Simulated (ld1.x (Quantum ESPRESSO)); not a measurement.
# Pseudopotential generation for Er: PAW, PBEsol, part 2 of 2

Aim: build the potential from the settings below, then test how well it stands in for the atom: other configurations, scattering, ghost states and the plane-wave cutoff that it needs.

ld1.x (Quantum ESPRESSO) 7.5; PBEsol, scalar-relativistic. The steps go on from the part before.

## (3) Testing the new file in other configurations

The input, Er.test.in:

```
 &input
   title='Er', zed=68., rel=1, dft='PBESOL', iswitch=2,
   config='[Xe] 4f12 5d0 6s2 6p0'
 /
 &test
   file_pseudo='Er.UPF', nconf=8,
   configts(1)='4f12 5s2 5p6 5d0 6s2 6p0',
   configts(2)='4f12 5s2 5p6 5d0 6s1 6p0',
   configts(3)='4f12 5s2 5p6 5d0 6s0 6p0',
   configts(4)='4f11 5s2 5p6 5d0 6s0 6p0',
   configts(5)='4f12 5s2 5p5 5d0 6s2 6p0',
   configts(6)='4f11 5s2 5p6 5d1 6s2 6p0',
   configts(7)='4f12 5s1 5p6 5d0 6s2 6p0',
   configts(8)='4f11 5s2 5p6 5d1 6s1 6p0'
 /
```

Launch:

```bash
$ ld1.x < Er.test.in > Er.test.out
```

Er.test.out, the pseudopotential blocks, each with the warnings that came before it:

```text
     ---------------------- Testing the pseudopotential ----------------------

     Er
     scalar relativistic calculation

     atomic number is 68.00   valence charge is 22.00
     dft =SLA  PW   PSX  PSC   lsd =0 sic =0 latt =0  beta=0.20 tr2=1.0E-14
     mesh =1267 r(mesh) = 100.03222 xmin = -7.00 dx = 0.01250

     n l     nl             e AE (Ry)        e PS (Ry)    De AE-PS (Ry)
     4 3     4F   1(12.00)       -0.23379       -0.23400        0.00021
     1 0     5S   1( 2.00)       -3.81490       -3.81509        0.00019
     2 1     5P   1( 6.00)       -1.94151       -1.94168        0.00017
     3 2     5D   1( 0.00)       -0.06835       -0.06843        0.00008
     2 0     6S   1( 2.00)       -0.28286       -0.28293        0.00007
     3 1     6P   1( 0.00)       -0.08180       -0.08185        0.00004

     eps = 7.0E-15  iter = 13

     Etot =  -26164.364000 Ry,  -13082.182000 Ha, -355984.307337 eV
     Etotps =  -877.706067 Ry,    -438.853033 Ha,  -11941.799398 eV

     Ekin =     716.910318 Ry,     358.455159 Ha,    9754.061786 eV
     Encl =   -1421.123755 Ry,    -710.561878 Ha,  -19335.373701 eV
     Ehrt =     373.366792 Ry,     186.683396 Ha,    5079.913989 eV
     Ecxc =    -546.859422 Ry,    -273.429711 Ha,   -7440.401472 eV
     (Ecc =     -31.659643 Ry,     -15.829821 Ha,    -430.751386 eV)

     ---------------------- End of pseudopotential test ----------------------

     ---------------------- Testing the pseudopotential ----------------------

     Er
     [...]
     n l     nl             e AE (Ry)        e PS (Ry)    De AE-PS (Ry)
     4 3     4F   1(12.00)       -0.71843       -0.71730       -0.00113
     1 0     5S   1( 2.00)       -4.30514       -4.30598        0.00085
     2 1     5P   1( 6.00)       -2.43066       -2.43129        0.00063
     3 2     5D   1( 0.00)       -0.49095       -0.49193        0.00097
     2 0     6S   1( 1.00)       -0.66483       -0.66507        0.00024
     3 1     6P   1( 0.00)       -0.39962       -0.39952       -0.00010

     eps = 6.8E-15  iter = 17

     Etot =  -26163.893940 Ry,  -13081.946970 Ha, -355977.911851 eV
     Etotps =  -877.235643 Ry,    -438.617822 Ha,  -11935.398959 eV
     dEtot_ae =       0.470060 Ry
     dEtot_ps =       0.470424 Ry,   Delta E=      -0.000364 Ry

     [...]
     ---------------------- End of pseudopotential test ----------------------

     ---------------------- Testing the pseudopotential ----------------------

     Er
     [...]
     n l     nl             e AE (Ry)        e PS (Ry)    De AE-PS (Ry)
     4 3     4F   1(12.00)       -1.28364       -1.27989       -0.00375
     1 0     5S   1( 2.00)       -4.87784       -4.87880        0.00096
     2 1     5P   1( 6.00)       -2.99913       -2.99994        0.00082
     3 2     5D   1( 0.00)       -0.98540       -0.98848        0.00308
     2 0     6S   1( 0.00)       -1.07996       -1.08004        0.00008
     3 1     6P   1( 0.00)       -0.74469       -0.74340       -0.00129

     eps = 5.1E-15  iter = 16

     Etot =  -26163.023845 Ry,  -13081.511923 Ha, -355966.073611 eV
     Etotps =  -876.364902 Ry,    -438.182451 Ha,  -11923.551915 eV
     dEtot_ae =       1.340154 Ry
     dEtot_ps =       1.341165 Ry,   Delta E=      -0.001011 Ry

     [...]
     ---------------------- End of pseudopotential test ----------------------

     Warning: n=3, l=2 expected 0 nodes, found 1
     ---------------------- Testing the pseudopotential ----------------------

     Er
     [...]
     n l     nl             e AE (Ry)        e PS (Ry)    De AE-PS (Ry)
     4 3     4F   1(11.00)       -2.60851       -2.63772        0.02921  !
     1 0     5S   1( 2.00)       -6.03056       -6.02699       -0.00357
     2 1     5P   1( 6.00)       -4.07338       -4.07008       -0.00330
     3 2     5D   1( 0.00)       -1.83264       -1.83264        0.00000
     2 0     6S   1( 0.00)       -1.72526       -1.72008       -0.00518  !
     3 1     6P   1( 0.00)       -1.29038       -1.28468       -0.00569  !

     eps = 7.9E-15  iter = 18

     Etot =  -26161.094092 Ry,  -13080.547046 Ha, -355939.817974 eV
     Etotps =  -874.427245 Ry,    -437.213623 Ha,  -11897.188759 eV
     dEtot_ae =       3.269908 Ry
     dEtot_ps =       3.278822 Ry,   Delta E=      -0.008914 Ry

     [...]
     ---------------------- End of pseudopotential test ----------------------

     ---------------------- Testing the pseudopotential ----------------------

     Er
     [...]
     n l     nl             e AE (Ry)        e PS (Ry)    De AE-PS (Ry)
     4 3     4F   1(12.00)       -1.09850       -1.09622       -0.00228
     1 0     5S   1( 2.00)       -4.67965       -4.68351        0.00386
     2 1     5P   1( 5.00)       -2.76797       -2.77068        0.00271
     3 2     5D   1( 0.00)       -0.69174       -0.69217        0.00044
     2 0     6S   1( 2.00)       -0.78574       -0.78640        0.00066
     3 1     6P   1( 0.00)       -0.47512       -0.47440       -0.00072

     eps = 4.9E-15  iter = 21

     Etot =  -26162.022925 Ry,  -13081.011463 Ha, -355952.455396 eV
     Etotps =  -875.361053 Ry,    -437.680527 Ha,  -11909.893859 eV
     dEtot_ae =       2.341075 Ry
     dEtot_ps =       2.345014 Ry,   Delta E=      -0.003939 Ry

     [...]
     ---------------------- End of pseudopotential test ----------------------

     ---------------------- Testing the pseudopotential ----------------------

     Er
     [...]
     n l     nl             e AE (Ry)        e PS (Ry)    De AE-PS (Ry)
     4 3     4F   1(11.00)       -0.69927       -0.75874        0.05947  !
     1 0     5S   1( 2.00)       -4.11928       -4.13003        0.01075  !
     2 1     5P   1( 6.00)       -2.18839       -2.19724        0.00886  !
     3 2     5D   1( 1.00)       -0.15487       -0.14725       -0.00762  !
     2 0     6S   1( 2.00)       -0.32580       -0.32826        0.00246
     3 1     6P   1( 0.00)       -0.09640       -0.09958        0.00318

     eps = 8.0E-15  iter = 23

     Etot =  -26164.010753 Ry,  -13082.005376 Ha, -355979.501166 eV
     Etotps =  -877.327311 Ry,    -438.663655 Ha,  -11936.646160 eV
     dEtot_ae =       0.353247 Ry
     dEtot_ps =       0.378756 Ry,   Delta E=      -0.025509 Ry

     [...]
     ---------------------- End of pseudopotential test ----------------------

     ---------------------- Testing the pseudopotential ----------------------

     Er
     [...]
     n l     nl             e AE (Ry)        e PS (Ry)    De AE-PS (Ry)
     4 3     4F   1(12.00)       -1.16924       -1.16641       -0.00283
     1 0     5S   1( 1.00)       -4.73226       -4.73802        0.00576  !
     2 1     5P   1( 6.00)       -2.80951       -2.81359        0.00408
     3 2     5D   1( 0.00)       -0.70755       -0.70906        0.00152
     2 0     6S   1( 2.00)       -0.78911       -0.78997        0.00086
     3 1     6P   1( 0.00)       -0.47605       -0.47490       -0.00116

     eps = 2.5E-15  iter = 19

     Etot =  -26160.106406 Ry,  -13080.053203 Ha, -355926.379828 eV
     Etotps =  -873.442369 Ry,    -436.721185 Ha,  -11883.788838 eV
     dEtot_ae =       4.257593 Ry
     dEtot_ps =       4.263698 Ry,   Delta E=      -0.006104 Ry

     [...]
     ---------------------- End of pseudopotential test ----------------------

     ---------------------- Testing the pseudopotential ----------------------

     Er
     [...]
     n l     nl             e AE (Ry)        e PS (Ry)    De AE-PS (Ry)
     4 3     4F   1(11.00)       -1.18317       -1.24447        0.06129  !
     1 0     5S   1( 2.00)       -4.60386       -4.61396        0.01010  !
     2 1     5P   1( 6.00)       -2.67262       -2.68014        0.00752  !
     3 2     5D   1( 1.00)       -0.59915       -0.58812       -0.01102  !
     2 0     6S   1( 1.00)       -0.72159       -0.72350        0.00191
     3 1     6P   1( 0.00)       -0.43133       -0.43533        0.00400

     eps = 5.5E-15  iter = 24

     Etot =  -26163.491132 Ry,  -13081.745566 Ha, -355972.431362 eV
     Etotps =  -876.805354 Ry,    -438.402677 Ha,  -11929.544577 eV
     dEtot_ae =       0.872868 Ry
     dEtot_ps =       0.900713 Ry,   Delta E=      -0.027845 Ry

     [...]
     ---------------------- End of pseudopotential test ----------------------
```

The tests as a table, with energies relative to 4f12 5s2 5p6 5d0 6s2 6p0. A star marks tests that logged a warning. The frozen-core shift comes from a second all-electron run, not shown, with the core orbitals held at their reference shape; it is that run's ΔE less the relaxed one.

| valence configuration | charge | ΔE all-electron (eV) | error AE − PS (meV) | frozen-core shift (meV) |
| --- | --- | --- | --- | --- |
| 4f12 5s2 5p6 5d0 6s1 6p0 | +1 | 6.395 | -5.0 | +3.4 |
| 4f12 5s2 5p6 5d0 6s0 6p0 | +2 | 18.234 | -14 | +9.3 |
| 4f11 5s2 5p6 5d0 6s0 6p0 * | +3 | 44.489 | -121 | +4.0 |
| 4f12 5s2 5p5 5d0 6s2 6p0 | +1 | 31.852 | -54 | +43 |
| 4f11 5s2 5p6 5d1 6s2 6p0 | 0 | 4.806 | -347 | +6.1 |
| 4f12 5s1 5p6 5d0 6s2 6p0 | +1 | 57.928 | -83 | +53 |
| 4f11 5s2 5p6 5d1 6s1 6p0 | +1 | 11.876 | -379 | +8.3 |

## (4) Logarithmic derivatives

Taken from the files of the generation run. The phase is arctan(r·u′/u) with u = r·R, unwrapped, with energies in Ry. A pole is an energy at which the radial function vanishes at the test radius. The pseudo phase is shifted by a multiple of π to meet the all-electron one at the reference energy. Levels narrower than the energy grid can be missing from the poles. Left out: s, p, where the overlap operator is not positive , so their phases aren't trusted. The last column is the largest difference on the grid between −1 and +1 Ry.

| channel | radius (bohr) | reference (Ry) | poles AE | poles PS | window around the reference with phases within 0.05 rad (Ry) | largest difference near zero (rad) |
| --- | --- | --- | --- | --- | --- | --- |
| d | 3.00 | -0.07 | 0.66 | 0.65 | below 2.2 | 0.005 |
| f | 3.00 | -0.23 | -0.21, 3.41 | -0.21, 3.41 | the whole range | 0.002 |

Phases (rad) along the scan:

```tsv
E (Ry)	d AE	d PS	f AE	f PS
-6.00	1.434	1.434	1.442	1.442
-5.48	1.427	1.427	1.437	1.437
-4.96	1.420	1.420	1.431	1.431
-4.44	1.411	1.411	1.424	1.424
-3.92	1.401	1.400	1.416	1.416
-3.40	1.387	1.387	1.407	1.407
-2.88	1.370	1.370	1.396	1.396
-2.36	1.348	1.347	1.382	1.382
-1.84	1.314	1.313	1.364	1.364
-1.32	1.258	1.256	1.339	1.339
-0.80	1.134	1.132	1.301	1.301
-0.28	0.559	0.557	0.979	0.977
0.24	-1.284	-1.287	-1.919	-1.919
0.76	-1.605	-1.609	-2.083	-2.083
1.28	-1.740	-1.750	-2.556	-2.557
1.80	-1.888	-1.908	-3.857	-3.859
2.32	-2.217	-2.279	-4.428	-4.428
2.84	-3.418	-3.546	-4.609	-4.610
3.36	-4.276	-4.298	-4.704	-4.705
3.88	-4.501	-4.505	-4.776	-4.777
4.40	-4.598	-4.599	-4.851	-4.853
4.92	-4.656	-4.656	-4.966	-4.970
```

## (5) Cutoff and ghost test in a Bessel basis

This step uses the generator's waves and projectors in a separate script. Basis: spherical Bessel functions vanishing at 20 bohr, q² up to the cutoff; potential fixed at the reference.

No cutoffs are read. The overlap operator is not positive in s, p (lowest eigenvalue -0.292), so the test is not defined there. The ghost test is not conclusive.

## (6) Outcome

What follows sums up all 2 parts.

```
                                                quantity                                   value
                                                 cutoffs                          not determined
                                            bound ghosts                          not determined
                            largest test error (AE − PS)  -379 meV, for 4f11 5s2 5p6 5d1 6s1 6p0
largest phase difference near zero energy, channels read                               0.005 rad
         lowest eigenvalue of the overlap (Bessel basis)                              -0.292 (p)
```

In words: The overlap operator is not positive definite in s, p, so a plane-wave run would break down once the basis is large enough. By total energies transferability is poor: the largest error is 379 meV on 11.9 eV, for 4f11 5s2 5p6 5d1 6s1 6p0. Freezing the core alone would shift it much less, so the error comes from the pseudisation. No cutoffs are read. Ghosts could not be judged. Near zero energy the phases of the channels with partial waves that could be evaluated agree within 0.005 rad. All of this concerns the isolated atom, not yet a solid.

Run time: the run behind this took 4 s of wall time on one thread of Arm Neoverse V2. The machine was shared with other jobs, which can slow a run.
